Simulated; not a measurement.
C2H4BrNSi, SMILES C[Si]1(Br)C=N1, energies of removing a hydrogen

With the program, Python API.

Run as a notebook:

In [1]:
```python
import dft
from ase import Atoms
```

In [2]:
```python
BASIS_SET = "cc-pVDZ"
FUNCTIONAL = "r2scan"
```

In [3]:
```python
def total_energy(molecule, charge=0, unpaired=0):
    calc = molecule.calculation().basis(gaussian=BASIS_SET).functional(FUNCTIONAL)
    if charge:
        calc = calc.charge(charge)
    if unpaired:
        calc = calc.spin("collinear", total=unpaired)
    return calc.run().report["free_energy_ev"]
```

In [4]:
```python
def without(molecule, index):
    rest = dft.Crystal.molecule()
    for i, site in enumerate(molecule.cartesian_sites):
        if i != index:
            rest = rest.atom(site.symbol, site.position_ang)
    return rest
```

In [5]:
```python
atoms = Atoms(["C", "Si", "Br", "C", "N", "H", "H", "H", "H"], positions=[
    (-0.1069, -0.9294, -1.0337),
    (0.2971, -0.1298, 0.5463),
    (2.4244, -0.2034, 0.9399),
    (-0.5174, 1.1561, 1.3158),
    (-0.0817, 1.632, 0.2564),
    (0.1935, -1.9041, -1.1153),
    (-1.214, -0.9, -1.1843),
    (0.3121, -0.3264, -1.902),
    (-1.2185, 1.5587, 2.1598),
])
geometry = dft.Crystal.molecule_from_ase(atoms)
```

In [6]:
```python
whole = total_energy(geometry, 0)
hydrogen = total_energy(dft.Crystal.molecule().atom("H", (0, 0, 0)), 0, 1)
print(f"E(molecule) = {whole:.5f} eV, E(H) = {hydrogen:.5f} eV")
for index in [7, 8]:
    radical = total_energy(without(geometry, index), 0, 1)
    print(f"H{index}: homolysis {(radical + hydrogen - whole):.3f} eV")
```
```text
E(molecule) = -81548.51410 eV, E(H) = -13.58415 eV
H7: homolysis 4.580 eV
H8: homolysis 3.592 eV
```

Total energies depend on the basis set; only differences at equal settings carry meaning. The geometry is a force-field or estimated start, not a minimum of this method, and the basis set is short of its limit. All parts are taken at fixed geometry, without zero-point energy. The spin-orbit lowering of heavy atoms is left out. Finished in 43 s on 1 thread of Arm Neoverse V1 (shared host), peak memory 0.31 GiB.

(Lines on the test bed's own set-up are left out of the output.)
